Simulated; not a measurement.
# In started on a Cu site and In started on a Cu site in zincblende CuI, 64 atoms, charge 0

Wanted: geometry and frontier levels of the defect cell, compared across PBEsol and r²SCAN.

Method: density functional theory, PAW datasets, plane waves.

### Step 1. The system as built

64 atoms (30 Cu, 2 In, 32 I); a = 11.882 Å, b = 11.882 Å, c = 11.882 Å, α = 90.00°, β = 90.00°, γ = 90.00°. All atoms were shaken off their sites by about 0.02 Å along each axis. Defect site 1: (0.500, 0.500, 0.500). Defect site 2: (0.250, 0.250, 0.000).

Steps to follow: (2) PBEsol relaxation at the single k point (¼, ¼, ¼), on 1 × NVIDIA H100 80GB HBM3 with 4 threads of AMD EPYC 7R13; (3) r²SCAN single point at the single k point (¼, ¼, ¼), on 1 × NVIDIA H100 80GB HBM3 with 4 threads of AMD EPYC 7R13.

### Step 2. Relaxing the atoms with PBEsol

in.yaml reads:

```yaml
crystal:
  lattice:
    - [11.881670, 0.000000, 0.000000]
    - [0.000000, 11.881670, 0.000000]
    - [0.000000, 0.000000, 11.881670]
  atoms:
    - { symbol: Cu, position: [0.000339, 0.998716, 0.000642] }
    - { symbol: Cu, position: [0.999225, 0.997791, 0.500093] }
    - { symbol: Cu, position: [0.000296, 0.500246, 0.998679] }
    - { symbol: Cu, position: [0.000707, 0.500941, 0.500129] }
    - { symbol: Cu, position: [0.499388, 0.998722, 0.000732] }
    - { symbol: Cu, position: [0.498547, 0.999999, 0.500966] }
    - { symbol: Cu, position: [0.500636, 0.500969, 0.994960] }
    - { symbol: Cu, position: [0.247830, 0.249203, 0.499611] }
    - { symbol: Cu, position: [0.249597, 0.747548, 0.000491] }
    - { symbol: Cu, position: [0.251255, 0.750271, 0.499530] }
    - { symbol: Cu, position: [0.751368, 0.251483, 0.998621] }
    - { symbol: Cu, position: [0.749132, 0.252017, 0.497253] }
    - { symbol: Cu, position: [0.751699, 0.751502, 0.997481] }
    - { symbol: Cu, position: [0.750779, 0.751483, 0.501453] }
    - { symbol: Cu, position: [0.249414, 0.000181, 0.247358] }
    - { symbol: Cu, position: [0.249374, 0.001571, 0.746905] }
    - { symbol: Cu, position: [0.250254, 0.499533, 0.249053] }
    - { symbol: Cu, position: [0.252903, 0.502721, 0.750714] }
    - { symbol: Cu, position: [0.749092, 0.001849, 0.250027] }
    - { symbol: Cu, position: [0.751236, 0.000672, 0.752261] }
    - { symbol: Cu, position: [0.748142, 0.502724, 0.251440] }
    - { symbol: Cu, position: [0.754429, 0.499141, 0.752235] }
    - { symbol: Cu, position: [0.000502, 0.247047, 0.252306] }
    - { symbol: Cu, position: [0.001910, 0.249054, 0.750800] }
    - { symbol: Cu, position: [0.002156, 0.748161, 0.252239] }
    - { symbol: Cu, position: [0.000067, 0.751147, 0.750029] }
    - { symbol: Cu, position: [0.502347, 0.249420, 0.249886] }
    - { symbol: Cu, position: [0.499195, 0.247471, 0.750934] }
    - { symbol: Cu, position: [0.500140, 0.750509, 0.251239] }
    - { symbol: Cu, position: [0.500038, 0.754590, 0.751990] }
    - { symbol: In, position: [0.502160, 0.498565, 0.497946] }
    - { symbol: In, position: [0.250796, 0.249461, 0.002620] }
    - { symbol: I, position: [0.127988, 0.122537, 0.123307] }
    - { symbol: I, position: [0.124910, 0.124921, 0.627157] }
    - { symbol: I, position: [0.126634, 0.625125, 0.126256] }
    - { symbol: I, position: [0.123842, 0.626578, 0.627058] }
    - { symbol: I, position: [0.624936, 0.125439, 0.125232] }
    - { symbol: I, position: [0.626576, 0.120894, 0.626833] }
    - { symbol: I, position: [0.624986, 0.627513, 0.127078] }
    - { symbol: I, position: [0.626119, 0.625346, 0.622864] }
    - { symbol: I, position: [0.371353, 0.371763, 0.127428] }
    - { symbol: I, position: [0.374157, 0.375969, 0.626983] }
    - { symbol: I, position: [0.376005, 0.876486, 0.126209] }
    - { symbol: I, position: [0.375468, 0.873522, 0.624304] }
    - { symbol: I, position: [0.874704, 0.376116, 0.128254] }
    - { symbol: I, position: [0.874234, 0.374573, 0.625396] }
    - { symbol: I, position: [0.873989, 0.875008, 0.124335] }
    - { symbol: I, position: [0.877940, 0.872862, 0.626000] }
    - { symbol: I, position: [0.371162, 0.126569, 0.372654] }
    - { symbol: I, position: [0.377842, 0.122666, 0.875600] }
    - { symbol: I, position: [0.374102, 0.624612, 0.374289] }
    - { symbol: I, position: [0.377194, 0.625367, 0.875729] }
    - { symbol: I, position: [0.876163, 0.122489, 0.372668] }
    - { symbol: I, position: [0.872497, 0.126890, 0.872252] }
    - { symbol: I, position: [0.875290, 0.624848, 0.374554] }
    - { symbol: I, position: [0.873642, 0.628079, 0.876692] }
    - { symbol: I, position: [0.123894, 0.373882, 0.374331] }
    - { symbol: I, position: [0.126828, 0.372574, 0.874203] }
    - { symbol: I, position: [0.123993, 0.876307, 0.373818] }
    - { symbol: I, position: [0.127857, 0.872648, 0.873943] }
    - { symbol: I, position: [0.624919, 0.373669, 0.376369] }
    - { symbol: I, position: [0.625128, 0.376841, 0.877030] }
    - { symbol: I, position: [0.625378, 0.874456, 0.374948] }
    - { symbol: I, position: [0.624451, 0.874189, 0.876446] }
  symmetry: { detect: false }
kpoints:
  mp_grid: { grid: [1, 1, 1], shift: [0.25, 0.25, 0.25] }
hamiltonian:
  xc: pbesol
scf:
  occupations: { method: fermi_dirac, width: 0.01 }
relax:
  f_tol: 0.03
  max_steps: 80
  escape_saddle: false
  adjacent_minimum: "off"
output:
  forces: true
  eigenvalues: true
  populations: true
```

Launch:

```bash
dft run in.yaml --threads 4 --pin off --max-ram 42750MiB --runs-dir r --events-out ev --progress --plain --backend cuda --devices 0, --max-vram 37GiB
```

The program printed:

```text
Pseudopotentials: kind: paw
Functional definition: PBEsol
  exchange = pbesol_x
  correlation = pbesol_c
Crystal: 64 atoms, lattice volume = 1677.384 Å³
Basis set: ecut = 420 eV, 32795 PW (Γ), exchange–correlation on 160×160×160 points (8 copies of the dense FFT grid, shifted against one another)
Bands: 684, of which v1, the nominal top of the filled ones, is band 570 counted from 1 (569 counted from 0)
Symmetry: 1 space group operations
k-points: 1
Non-local potential: Cu, projectors of the file, l = 0: 3, l = 1: 2, l = 2: 3, l = 3: 1
Non-local potential: In, projectors of the file, l = 0: 2, l = 1: 2, l = 2: 2, l = 3: 2
Non-local potential: I, projectors of the file, l = 0: 2, l = 1: 2, l = 2: 2, l = 3: 2
PAW form: soft (Blöchl's): semilocal exchange-correlation on the pseudo side does not see the compensation charge
PAW frozen core: Cu, regenerated for the run's functional, and the local potential with it (the file was generated under x = pbe(κ = 0.804, μ = 0.2195149727645171), c = pbe(β = 0.06672455060314922))
PAW frozen core: In, regenerated for the run's functional, and the local potential with it (the file was generated under x = pbe(κ = 0.804, μ = 0.2195149727645171), c = pbe(β = 0.06672455060314922))
PAW frozen core: I, regenerated for the run's functional, and the local potential with it (the file was generated under x = pbe(κ = 0.804, μ = 0.2195149727645171), c = pbe(β = 0.06672455060314922))
PAW one-centre angular grid: Cu, 590 points (default); XC on 64 Gauss nodes
PAW one-centre angular grid: In, 590 points (default); XC on 64 Gauss nodes
PAW one-centre angular grid: I, 590 points (default); XC on 64 Gauss nodes
Initial density: superposition of atomic densities (neutral atoms: chi_scale 0, normalization atom), corrected by the library's trained network
Initial wavefunctions: pseudopotential atomic-orbital guess
Functional: x = pbesol(κ = 0.804, μ = 0.12345679012345678), c = pbesol(β = 0.046)
SCF iter   1: F=—  HF=-446546.063965 eV  |F-HF|=—  |Δ(HF+E_count)|=         —  Δρ=1.06e-2  dr2=2.70e0  ethr=1.77e-3  ⟨swp⟩=7.0  Hψ=2636  notcnv=0  defer=47
preconditioner: auto → Resta (q_TF=auto, 2.558 Å⁻¹)  ε∞=6.6  [insulator: Δε(μ)=0.636 eV  Ē_g=9.215 eV  σ=0.010 eV  W_gap=1.00  n_scr=460 (ndim 8)  ℏωp=21.8 eV  f_vac=0.149  D(μ)=0.00/eV (n_scr^D=0)  ε∞_Penn≈6.6]
SCF iter   2: F=—  HF=-446545.740403 eV  |F-HF|=—  |Δ(HF+E_count)|=   3.24e-1  Δρ=7.90e-3  dr2=9.67e-1  ethr=2.37e-4  ⟨swp⟩=3.0  Hψ=974  notcnv=0  defer=109
SCF iter   3: F=—  HF=-446545.546189 eV  |F-HF|=—  |Δ(HF+E_count)|=   1.94e-1  Δρ=3.83e-3  dr2=3.99e-1  ethr=8.48e-5  ⟨swp⟩=2.0  Hψ=799  notcnv=0  defer=109
SCF iter   4: F=—  HF=-446545.463033 eV  |F-HF|=—  |Δ(HF+E_count)|=   8.32e-2  Δρ=1.57e-3  dr2=9.67e-2  ethr=3.50e-5  ⟨swp⟩=3.0  Hψ=794  notcnv=0  defer=108
SCF iter   5: F=—  HF=-446545.450334 eV  |F-HF|=—  |Δ(HF+E_count)|=   1.27e-2  Δρ=3.97e-4  dr2=7.08e-3  ethr=8.49e-6  ⟨swp⟩=7.0  Hψ=847  notcnv=0  defer=108
SCF iter   6: F=—  HF=-446545.452494 eV  |F-HF|=—  |Δ(HF+E_count)|=   2.16e-3  Δρ=6.35e-4  dr2=4.61e-3  ethr=6.21e-7  ⟨swp⟩=2.0  Hψ=1253  notcnv=0  defer=108
SCF iter   7: F=—  HF=-446545.451495 eV  |F-HF|=—  |Δ(HF+E_count)|=   9.99e-4  Δρ=1.41e-4  dr2=3.86e-4  ethr=4.04e-7  ⟨swp⟩=2.0  Hψ=1148  notcnv=0  defer=108
SCF iter   8: F=—  HF=-446545.451586 eV  |F-HF|=—  |Δ(HF+E_count)|=   9.16e-5  Δρ=3.65e-5  dr2=5.26e-5  ethr=3.39e-8  ⟨swp⟩=2.0  Hψ=864  notcnv=0  defer=108
SCF iter   9: F=-446545.451591 eV  HF=-446545.451599 eV  |F-HF|=7.76e-6  |Δ(HF+E_count)|=   1.26e-5  Δρ=3.02e-5  dr2=1.24e-5  ethr=1.97e-9  ⟨swp⟩=16.0  Hψ=4273  notcnv=0
SCF 1 converged in 9 iterations: F = -446545.451591 eV  dr2 = 1.24e-5
relax step   1: F+E_penalty+E_count = -446545.45159126 eV  Δ(F+E_penalty+E_count) = +0.000e0 eV  max|allowed force component| = 2.765e0 eV/Å  Δτ_max = 0.0000 Å  (9 SCF iters, dr2 threshold 2.25e-5 eV, accepted)
[... from here on, the SCF cycles and remarks between the steps are left out ...]
relax step   2: F+E_penalty+E_count = -446550.09364356 eV  Δ(F+E_penalty+E_count) = -4.642e0 eV  max|allowed force component| = 1.438e0 eV/Å  Δτ_max = 0.1949 Å  (8 SCF iters, dr2 threshold 1.00e-4 eV, accepted)
relax step   3: F+E_penalty+E_count = -446552.31137553 eV  Δ(F+E_penalty+E_count) = -2.218e0 eV  max|allowed force component| = 5.295e-1 eV/Å  Δτ_max = 0.1950 Å  (8 SCF iters, dr2 threshold 1.00e-4 eV, accepted)
relax step   4: F+E_penalty+E_count = -446552.90774832 eV  Δ(F+E_penalty+E_count) = -5.964e-1 eV  max|allowed force component| = 2.394e-1 eV/Å  Δτ_max = 0.1473 Å  (8 SCF iters, dr2 threshold 3.80e-5 eV, accepted)
relax step   5: F+E_penalty+E_count = -446553.05219401 eV  Δ(F+E_penalty+E_count) = -1.444e-1 eV  max|allowed force component| = 1.276e-1 eV/Å  Δτ_max = 0.2000 Å  (8 SCF iters, dr2 threshold 7.78e-6 eV, accepted)
relax step   6: F+E_penalty+E_count = -446553.16496469 eV  Δ(F+E_penalty+E_count) = -1.128e-1 eV  max|allowed force component| = 1.617e-1 eV/Å  Δτ_max = 0.1952 Å  (8 SCF iters, dr2 threshold 3.33e-6 eV, accepted)
relax step   7: F+E_penalty+E_count = -446553.28184563 eV  Δ(F+E_penalty+E_count) = -1.169e-1 eV  max|allowed force component| = 1.752e-1 eV/Å  Δτ_max = 0.1944 Å  (8 SCF iters, dr2 threshold 7.42e-6 eV, accepted)
relax step   8: F+E_penalty+E_count = -446553.40578234 eV  Δ(F+E_penalty+E_count) = -1.239e-1 eV  max|allowed force component| = 1.598e-1 eV/Å  Δτ_max = 0.1943 Å  (8 SCF iters, dr2 threshold 3.07e-5 eV, accepted)
relax step   9: F+E_penalty+E_count = -446553.50903686 eV  Δ(F+E_penalty+E_count) = -1.033e-1 eV  max|allowed force component| = 1.726e-1 eV/Å  Δτ_max = 0.1950 Å  (7 SCF iters, dr2 threshold 2.13e-5 eV, accepted)
relax step  10: F+E_penalty+E_count = -446553.58588390 eV  Δ(F+E_penalty+E_count) = -7.685e-2 eV  max|allowed force component| = 1.130e-1 eV/Å  Δτ_max = 0.1948 Å  (7 SCF iters, dr2 threshold 2.48e-5 eV, accepted)
relax step  11: F+E_penalty+E_count = -446553.63115282 eV  Δ(F+E_penalty+E_count) = -4.527e-2 eV  max|allowed force component| = 8.986e-2 eV/Å  Δτ_max = 0.1901 Å  (8 SCF iters, dr2 threshold 5.47e-6 eV, accepted)
relax step  12: F+E_penalty+E_count = -446553.66165480 eV  Δ(F+E_penalty+E_count) = -3.050e-2 eV  max|allowed force component| = 3.651e-2 eV/Å  Δτ_max = 0.2000 Å  (8 SCF iters, dr2 threshold 3.46e-6 eV, accepted)
relax step  13: F+E_penalty+E_count = -446553.66466370 eV  Δ(F+E_penalty+E_count) = -3.009e-3 eV  max|allowed force component| = 4.776e-2 eV/Å  Δτ_max = 0.1551 Å  (11 SCF iters, accepted)
relax step  14: F+E_penalty+E_count = -446553.66737717 eV  Δ(F+E_penalty+E_count) = -2.713e-3 eV  max|allowed force component| = 5.417e-2 eV/Å  Δτ_max = 0.0500 Å  (10 SCF iters, accepted)
relax step  15: F+E_penalty+E_count = -446553.66791737 eV  Δ(F+E_penalty+E_count) = -5.402e-4 eV  max|allowed force component| = 3.653e-2 eV/Å  Δτ_max = 0.0157 Å  (5 SCF iters, dr2 threshold 2.93e-6 eV, accepted)
relax step  16: F+E_penalty+E_count = -446553.66809334 eV  Δ(F+E_penalty+E_count) = -1.760e-4 eV  max|allowed force component| = 1.247e-2 eV/Å  Δτ_max = 0.0124 Å  (7 SCF iters, accepted)
SCF converged after 7 iterations
Free energy (F): -446553.668093 eV
Harris-Foulkes:  -446553.668093 eV  (|F-HF|=1.07e-8)
Internal energy: -446553.668093 eV  (E = F + TS)
E sigma→0 (E₀):  -446553.668093 eV
Fermi energy:    9.896887 eV
--- Per-component energies (eV) ---
  E_band       = -26021.868011
  E_kinetic    = 15597.506868
  E_local      = -233182.144198  (includes V_loc(G=0)·N_el)
  E_nonlocal   = 10035.163026
  E_hartree    = 108651.194975
  E_xc         = -7123.728692
  E_vxc        = -7715.614902  (∫ρ·V_xc dr)
  E_paw        = -208870.146717  (= ΣΔE_a)
  E_vpaw       = -28059.169105  (= ΣTr[D̂ρ^β])
  E_aug_tail   = 0.009342  (compensation charges beyond the density's cutoff)
  E_ewald      = -131681.369115
  E_core_change = 19.846417  (= ΣΔE_core)
  E_smearing   = -0.000000  (= −TS)
  E_closure    = 0.000000  (closes the sum)
  Σ components = -446553.668093   (vs F -446553.668093, Δ=0.00e0)
--- Forces (eV/Å), atoms counted from 1 ---
  atom   1  Cu     0.00066229     0.00062308     0.00185224
  atom   2  Cu    -0.00690334    -0.00684018     0.00351507
  atom   3  Cu     0.00146958     0.00102802     0.00080608
  atom   4  Cu     0.00197419    -0.00248398     0.00036422
  atom   5  Cu     0.00131397     0.00164892     0.00064678
  atom   6  Cu    -0.00260045     0.00176687     0.00042364
  atom   7  Cu    -0.00389502    -0.00384500     0.00227887
  atom   8  Cu    -0.00392796    -0.00402737    -0.00274942
  atom   9  Cu     0.00176068    -0.00150994    -0.00073059
  atom  10  Cu    -0.00297522    -0.00370459     0.00203803
  atom  11  Cu    -0.00171457     0.00160924    -0.00077375
  atom  12  Cu    -0.00328330    -0.00252541     0.00210886
  atom  13  Cu    -0.00097846    -0.00128190    -0.00156629
  atom  14  Cu     0.00030233     0.00032266     0.00202477
  atom  15  Cu    -0.00507890    -0.00375117    -0.00019830
  atom  16  Cu    -0.00202226    -0.00290313    -0.00010656
  atom  17  Cu    -0.00227451    -0.00182746     0.00355162
  atom  18  Cu     0.00229277    -0.00543512     0.00322949
  atom  19  Cu    -0.00259623    -0.00110697     0.00043953
  atom  20  Cu    -0.00095473     0.00208907     0.00285104
  atom  21  Cu    -0.00110161    -0.00145476    -0.00113553
  atom  22  Cu     0.00156301     0.00102410    -0.00041828
  atom  23  Cu    -0.00371281    -0.00495141    -0.00016895
  atom  24  Cu    -0.00280013    -0.00216003    -0.00006657
  atom  25  Cu    -0.00110574    -0.00262004     0.00039115
  atom  26  Cu     0.00205450    -0.00094353     0.00276680
  atom  27  Cu    -0.00194559    -0.00217191     0.00360753
  atom  28  Cu    -0.00521264     0.00209020     0.00308758
  atom  29  Cu    -0.00165676    -0.00102074    -0.00095392
  atom  30  Cu     0.00111840     0.00157655    -0.00040618
  atom  31  In    -0.00191676    -0.00180994     0.00152930
  atom  32  In    -0.00569870    -0.00586037    -0.00370262
  atom  33  I     -0.00162516    -0.00171388    -0.00073665
  atom  34  I      0.00537544     0.00549342     0.00124046
  atom  35  I     -0.00335258     0.00076469    -0.00319218
  atom  36  I     -0.00092057     0.00659989    -0.00616292
  atom  37  I      0.00080228    -0.00348400    -0.00348276
  atom  38  I      0.00618033    -0.00093107    -0.00564995
  atom  39  I      0.00292152     0.00268506     0.00369115
  atom  40  I     -0.00071659    -0.00070961     0.00043477
  atom  41  I      0.00473046     0.00432986    -0.01246837
  atom  42  I      0.00213446     0.00271636     0.01009089
  atom  43  I      0.00032048    -0.00116303     0.00116738
  atom  44  I      0.00140054     0.00156720     0.00319554
  atom  45  I     -0.00083116     0.00063583     0.00107390
  atom  46  I      0.00104502     0.00105910     0.00294785
  atom  47  I      0.00124191     0.00131926    -0.00140267
  atom  48  I      0.00391574     0.00373441    -0.00814354
  atom  49  I      0.00609444     0.00452865     0.00352807
  atom  50  I     -0.00054817     0.00400865     0.00109709
  atom  51  I      0.00074289    -0.00073862    -0.00062359
  atom  52  I     -0.00045390     0.00441226     0.00211277
  atom  53  I      0.00333864     0.00444596    -0.00349591
  atom  54  I      0.00015384    -0.00029861    -0.00334550
  atom  55  I      0.00087430     0.00256576    -0.00195095
  atom  56  I     -0.00116046    -0.00056640    -0.00070589
  atom  57  I      0.00427554     0.00610622     0.00351886
  atom  58  I      0.00431925    -0.00066521     0.00084949
  atom  59  I      0.00463769     0.00337654    -0.00349960
  atom  60  I     -0.00033644     0.00020999    -0.00328860
  atom  61  I     -0.00094004     0.00065185    -0.00061036
  atom  62  I      0.00459806    -0.00041772     0.00217138
  atom  63  I      0.00260373     0.00084551    -0.00201765
  atom  64  I     -0.00091983    -0.00085439    -0.00088629
  max |Σ_I F_I| component: 5.77e-5 eV/Å
--- Band table (eV) ---
  k-point 0: bands = [... 558 lower levels ..., "8.3247", "8.3413", "8.3708", "8.4266", "8.4665", "8.5255", "8.5611", "8.5941", "8.6606", "8.8403", "8.8751", "9.0247", "10.7690", "11.0437", "11.2892", "11.4110", "11.4898", "11.5839", "11.6560", "11.7332", "11.7535", "11.7797", "11.8757", "11.9330", ... 102 higher levels ...]
--- Relaxed structure (16 steps of the walk, 16 accepted, 0 SCFs on fresh bases) ---
  F+E_penalty+E_count = -446553.66809334 eV   max|allowed force component| = 1.247e-2 eV/Å
  atoms:
    - { symbol: Cu, position: [0.008094096250476903, 1.0077238422047847, 0.005020593156701] }
    - { symbol: Cu, position: [0.9953494718445782, 0.9949775272356363, 0.5031997998079277] }
[... 14 atoms left out ...]
    - { symbol: Cu, position: [0.23866168206364016, 0.5174408864720595, 0.2666863666001] }
[... 9 atoms left out ...]
    - { symbol: Cu, position: [0.5178088507553715, 0.23829737203405224, 0.2666851007926736] }
[... 3 atoms left out ...]
    - { symbol: In, position: [0.42252477499731855, 0.42215003927744443, 0.4399892853632575] }
    - { symbol: In, position: [0.3330597035707684, 0.33270039803473683, -0.06164569117542322] }
[... 8 atoms left out ...]
    - { symbol: I, position: [0.40134515202639154, 0.40098318770179864, 0.17692487531220735] }
[... 7 atoms left out ...]
    - { symbol: I, position: [0.37592879675864316, 0.12117369714174854, 0.3794556288246087] }
[... 1 atom left out ...]
    - { symbol: I, position: [0.3620871658686376, 0.6625145811067429, 0.3673804806864344] }
[... 5 atoms left out ...]
    - { symbol: I, position: [0.1215469094450234, 0.37555738215675, 0.3794566237414217] }
[... 3 atoms left out ...]
    - { symbol: I, position: [0.6628882771494512, 0.3617169310124552, 0.3673813879684377] }
[... 3 atoms left out; the next input holds them all, rounded ...]
--- Löwdin populations: 64 sites ---
  site symbol       q [e]
     0     Cu     18.5511
     1     Cu     18.5453
     2     Cu     18.5415
     3     Cu     18.5465
     4     Cu     18.5415
     5     Cu     18.5465
     6     Cu     18.5129
     7     Cu     18.5146
     8     Cu     18.5467
     9     Cu     18.5401
    10     Cu     18.5467
    11     Cu     18.5401
    12     Cu     18.5470
    13     Cu     18.5502
    14     Cu     18.5470
    15     Cu     18.5414
    16     Cu     18.5233
    17     Cu     18.5225
    18     Cu     18.5470
    19     Cu     18.5477
    20     Cu     18.5426
    21     Cu     18.5487
    22     Cu     18.5470
    23     Cu     18.5414
    24     Cu     18.5470
    25     Cu     18.5477
    26     Cu     18.5233
    27     Cu     18.5225
    28     Cu     18.5426
    29     Cu     18.5487
    30     In     13.2414
    31     In     13.2569
    32      I     17.2591
    33      I     17.2360
    34      I     17.2302
    35      I     17.2274
    36      I     17.2302
    37      I     17.2274
    38      I     17.2326
    39      I     17.2501
    40      I     17.1153
    41      I     17.1065
    42      I     17.2454
    43      I     17.2473
    44      I     17.2454
    45      I     17.2473
    46      I     17.2472
    47      I     17.2464
    48      I     17.1928
    49      I     17.1905
    50      I     17.1930
    51      I     17.1898
    52      I     17.2436
    53      I     17.2475
    54      I     17.2473
    55      I     17.2449
    56      I     17.1928
    57      I     17.1905
    58      I     17.2436
    59      I     17.2475
    60      I     17.1930
    61      I     17.1898
    62      I     17.2473
    63      I     17.2449
  spilling = 0.005437 (of n_electrons = 1140.000000)
```

Run time: 37 s. Hardware: 1 × NVIDIA H100 80GB HBM3 with 4 threads of AMD EPYC 7R13, shared host; peak host memory 1.5 GiB.

The walk:

| accepted step | energy change (eV) | largest force component (eV/Å) | SCF cycles |
| --- | --- | --- | --- |
| 1 | 0.000 | 2.765 | 9 |
| 2 | -4.642 | 1.438 | 8 |
| 3 | -6.860 | 0.529 | 8 |
| 4 | -7.456 | 0.239 | 8 |
| 5 | -7.601 | 0.128 | 8 |
| 6 | -7.713 | 0.162 | 8 |
| 7 | -7.830 | 0.175 | 8 |
| 8 | -7.954 | 0.160 | 8 |
| 9 | -8.057 | 0.173 | 7 |
| 10 | -8.134 | 0.113 | 7 |
| 11 | -8.180 | 0.090 | 8 |
| 12 | -8.210 | 0.037 | 8 |
| 13 | -8.213 | 0.048 | 11 |
| 14 | -8.216 | 0.054 | 10 |
| 15 | -8.216 | 0.037 | 5 |
| 16 | -8.217 | 0.012 | 7 |

Largest shifts, less the median shift:

| atom | shift (Å) | dx | dy | dz |
| --- | --- | --- | --- | --- |
| In32 | 1.585 | 0.976 | 0.988 | -0.764 |
| In31 | 1.483 | -0.947 | -0.909 | -0.689 |
| I41 | 0.769 | 0.355 | 0.346 | 0.588 |
| I42 | 0.727 | -0.317 | -0.344 | 0.556 |
| I61 | 0.484 | 0.450 | -0.143 | -0.107 |
| I58 | 0.480 | -0.443 | 0.174 | -0.062 |
| I51 | 0.479 | -0.144 | 0.449 | -0.082 |
| I50 | 0.422 | 0.116 | -0.398 | -0.079 |

The shell about the placed atom In31 (Å):

| atom | before (Å) | after (Å) | own shift (Å) |
| --- | --- | --- | --- |
| Cu8 | 4.232 | 2.968 | 0.060 |
| I42 | 2.605 | 3.050 | 0.726 |
| I61 | 2.533 | 3.069 | 0.485 |
| I51 | 2.592 | 3.069 | 0.480 |
| I41 | 4.906 | 3.146 | 0.770 |
| Cu27 | 4.177 | 3.208 | 0.302 |
| Cu17 | 4.208 | 3.208 | 0.329 |
| I49 | 4.917 | 3.689 | 0.118 |

Spacing of the frontier levels at the single k point (¼, ¼, ¼): 1.74 eV (9.025 to 10.769 eV).

(Continued in part 2 of 2.)
